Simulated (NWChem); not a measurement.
```
                      SMILES    formula  geometry optimised at
-  -------------------------  ---------  ---------------------
A                       BrCl       BrCl          PBE0/def2-SVP
B                  Fc1ccccc1      C6H5F          PBE0/def2-SVP
C              C1=CC2C=CC1C2       C7H8          PBE0/def2-SVP
D  [NH]=[Mo](=[O])([SH])[Cl]  MoNH2SOCl          PBE0/def2-SVP
```

Problem. Rank by dipole moment, lowest first, as NWChem gives it at TPSS/def2-SVP; def2 core potentials past Kr. Flexible species stand in one conformer each, which need not be the lowest.

Solution. C (0.01 D), A (0.53 D), B (1.19 D), D (2.61 D)
